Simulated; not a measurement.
**One shape, several levels: Be3Te3 ((BeTe)3 ring)**

Wanted: a comparison of 6 runs (HF/STO-3G, HF/def2-SVP, BLYP/def2-SVP, PBE0/def2-SVP, CAM-B3LYP/def2-SVPD, wB97X/def2-TZVP) of Be3Te3 ((BeTe)3 ring). 

Program for the calculation: unnamed code.

5 further runs of the same task are left out: 1 for a known fault of the program, 1 that didn't finish, 3 set aside as unsound or not needed.

## 1. Starting point

Be3Te3 has 6 atoms, charge 0, and is taken as a singlet. The shape comes from GFN2-xTB, which is rough for such elements, and wasn't checked as a minimum.

Bond lengths: Be1–Te2 2.254 Å, Te2–Be3 2.254 Å, Be3–Te4 2.254 Å, Te4–Be5 2.254 Å, Be1–Te6 2.255 Å, Be5–Te6 2.254 Å. Angles: Be1–Te2–Be3 57.8°, Te2–Be1–Te6 177.8°, Te2–Be3–Te4 177.8°, Be3–Te4–Be5 57.8°, Te4–Be5–Te6 177.8°, Be1–Te6–Be5 57.8°.

## 2. Energy and gradient at HF/STO-3G (run 1)

File input.yaml:

```yaml
crystal:
  periodic: [false, false, false]
  atoms:
    - {symbol: Be, position_ang: [-0.702340, 0.814650, 0.651040]}
    - {symbol: Te, position_ang: [-0.653770, -0.523890, 2.463810]}
    - {symbol: Be, position_ang: [0.386720, -1.068570, 0.539750]}
    - {symbol: Te, position_ang: [1.453560, -1.686310, -1.347020]}
    - {symbol: Be, position_ang: [0.315800, 0.253540, -1.190750]}
    - {symbol: Te, position_ang: [-0.799970, 2.210570, -1.116820]}
basis:
  gaussian:
    orbitals: STO-3G
hamiltonian:
  xc: hf
output:
  forces: true
  orbitals: {seedname: orbitals}
accuracy: high
```

Run with:

```bash
$ dft run input.yaml --threads 1 --pin off --max-ram 3480MiB --events-out events.jsonl --progress --plain --runs-dir runs
```

Output:

```text
Warning: RAYON_NUM_THREADS=1 ignored (pool sized by the plan → 1); use --threads N
Functional definition: HF
  name "HF"
  exchange = exact_x
  correlation = 0
1471 factors; integrals over basis functions are off by at most 8.7e-9 eV
mean field evaluation 1: about -535651.7122 eV, gradient 2.7e1 eV
mean field evaluation 2: about -535652.4827 eV, gradient 2.9e1 eV
mean field evaluation 4: about -535656.8230 eV, gradient 2.5e0 eV
mean field evaluation 8: about -535656.9899 eV, gradient 1.2e-1 eV
mean field evaluation 16: about -535656.9902 eV, gradient 7.9e-7 eV
mean field -535656.99023407 eV, -19685.0313097533 hartree, gradient 2.7e-8 eV, S^2 0.000000; 0 other end points of the search recorded, 0 dependent functions left out
the calculation of the forces begins
reference -535656.99023407 eV, -19685.0313097533 hartree; 84, 84 occupied and 12, 12 virtual orbitals, 1471 factors
Total energy: -535656.99023407 eV, -19685.0313097533 hartree
Atom 0 at    -0.702340     0.814650     0.651040 Å, force    -1.618621     1.880068     1.496781 eV/Å
Atom 1 at    -0.653770    -0.523890     2.463810 Å, force     0.622768     0.497945    -2.345525 eV/Å
Atom 2 at     0.386720    -1.068570     0.539750 Å, force     0.889148    -2.456653     1.240904 eV/Å
Atom 3 at     1.453560    -1.686310    -1.347020 Å, force    -1.383562     1.605535     1.281514 eV/Å
Atom 4 at     0.315800     0.253540    -1.190750 Å, force     0.727781     0.581652    -2.740422 eV/Å
Atom 5 at    -0.799970     2.210570    -1.116820 Å, force     0.762486    -2.108547     1.066748 eV/Å
Dipole moment:     0.000040    -0.000195     0.000161 e Å
```

Run time: 14 s. Hardware: 1 thread of Intel Xeon at 2.70GHz, shared host.

## 3. Energy and gradient at HF/def2-SVP (core potential) (run 2)

File run.yaml:

```yaml
basis:
  gaussian: {orbitals: def2-SVP}
crystal:
  periodic: [false, false, false]
  atoms:
    - symbol: Be
      position_ang: [-0.702340, 0.814650, 0.651040]
    - symbol: Te
      position_ang: [-0.653770, -0.523890, 2.463810]
    - symbol: Be
      position_ang: [0.386720, -1.068570, 0.539750]
    - symbol: Te
      position_ang: [1.453560, -1.686310, -1.347020]
    - symbol: Be
      position_ang: [0.315800, 0.253540, -1.190750]
    - symbol: Te
      position_ang: [-0.799970, 2.210570, -1.116820]
hamiltonian: {xc: hf}
accuracy: high
output: {forces: true, orbitals: {seedname: orbitals}}
```

Run with:

```bash
$ dft run run.yaml --threads 1 --pin off --max-ram 3480MiB --events-out events.jsonl --progress --plain --runs-dir runs
```

Output (excerpt; [...] marks lines left out):

```text
Warning: RAYON_NUM_THREADS=1 ignored (pool sized by the plan → 1); use --threads N
[... 2 set-up lines as earlier in the session ...]
[...]
2692 factors; integrals over basis functions are off by at most 3.0e-9 eV
[...]
mean field -22994.34125032 eV, -845.0264548251 hartree, gradient 4.0e-8 eV, S^2 0.000000; 0 other end points of the search recorded, 0 dependent functions left out
[...]
reference -22994.34125032 eV, -845.0264548251 hartree; 42, 42 occupied and 63, 63 virtual orbitals, 2692 factors
Total energy: -22994.34125032 eV, -845.0264548251 hartree
Atom 0 at    -0.702340     0.814650     0.651040 Å, force    -1.609720     1.870047     1.488017 eV/Å
Atom 1 at    -0.653770    -0.523890     2.463810 Å, force     0.111918     0.088652    -0.420355 eV/Å
Atom 2 at     0.386720    -1.068570     0.539750 Å, force     0.884114    -2.443504     1.234890 eV/Å
Atom 3 at     1.453560    -1.686310    -1.347020 Å, force    -0.247877     0.288389     0.228506 eV/Å
Atom 4 at     0.315800     0.253540    -1.190750 Å, force     0.724621     0.577154    -2.725592 eV/Å
Atom 5 at    -0.799970     2.210570    -1.116820 Å, force     0.136945    -0.380738     0.194535 eV/Å
Dipole moment:     0.000080    -0.000256     0.000155 e Å
```

It took 17 s on 1 thread of Intel Xeon at 2.70GHz, shared host; peak memory 0.48 GiB.

Runs 3 to 5 aren't shown in full; the table further down has their settings and results.

## 4. Energy and forces at wB97X/def2-TZVP (core potential) (run 6)

File job.yaml:

```yaml
crystal:
  periodic: [false, false, false]
  atoms:
    - {symbol: Be, position_ang: [-0.702340, 0.814650, 0.651040]}
    - {symbol: Te, position_ang: [-0.653770, -0.523890, 2.463810]}
    - {symbol: Be, position_ang: [0.386720, -1.068570, 0.539750]}
    - {symbol: Te, position_ang: [1.453560, -1.686310, -1.347020]}
    - {symbol: Be, position_ang: [0.315800, 0.253540, -1.190750]}
    - {symbol: Te, position_ang: [-0.799970, 2.210570, -1.116820]}
basis:
  gaussian:
    orbitals: def2-TZVP
hamiltonian:
  xc: {name: wB97X}
accuracy: high
output:
  forces: true
  orbitals: {seedname: orbitals}
```

Run with:

```bash
$ dft run job.yaml --threads 1 --pin off --max-ram 3480MiB --events-out events.jsonl --progress --plain --runs-dir runs
```

Output:

```text
Warning: RAYON_NUM_THREADS=1 ignored (pool sized by the plan → 1); use --threads N
[... 30 lines left out ...]
Total energy: -23092.42833458 eV, -848.6310886855 hartree
[... 6 lines left out ...]
Dipole moment:     0.000097    -0.000279     0.000144 e Å
```

Wall time 2.5 min (1 thread of Intel Xeon at 2.70GHz, shared host); peak memory 1.9 GiB.

## 5. Overview of the runs

| run | level | core potential | energy (Eh) | dipole moment (D) | HOMO energy (eV) | LUMO energy (eV) | wall time |
| --- | --- | --- | --- | --- | --- | --- | --- |
| 1 | HF/STO-3G | none | -19685.031310 | 0.00 | -6.75 | 0.55 | 14 s |
| 2 | HF/def2-SVP (core potential) | def2-SVP | -845.026455 | 0.00 | -8.78 | -1.60 | 17 s |
| 3 | BLYP/def2-SVP (core potential) | def2-SVP | -848.247990 | 0.00 | -5.56 | -4.51 | 21 s |
| 4 | PBE0/def2-SVP (core potential) | def2-SVP | -848.401535 | 0.00 | -6.79 | -4.27 | 27 s |
| 5 | CAM-B3LYP/def2-SVPD (core potential) | def2-SVPD | -848.365756 | 0.00 | -7.88 | -3.33 | 47 s |
| 6 | wB97X/def2-TZVP (core potential) | def2-TZVP | -848.631089 | 0.00 | -8.82 | -2.31 | 2.5 min |

## 6. Summary of results

```
                       quantity          value
            run 6: total energy  -848.63109 Eh
           run 6: dipole moment         0.00 D
             run 6: HOMO energy       -8.82 eV
             run 6: LUMO energy       -2.31 eV
           run 6: HOMO–LUMO gap        6.51 eV
run 6: largest force on an atom     2.072 eV/Å
```

**Reading.** The HOMO–LUMO gap runs from 1.05 eV (BLYP/def2-SVP) to 7.30 eV (HF/STO-3G). The two ends differ in method and basis and core potential. Totals of different functionals can't be ranked against each other. Some runs of one species differ in core potentials or relativity; totals across that change don't compare. In run 1 the basis is minimal, so the values are rough. In run 1 relativity is left out where basis or elements ask for it. All runs together took 4.6 min, the longest 2.5 min.
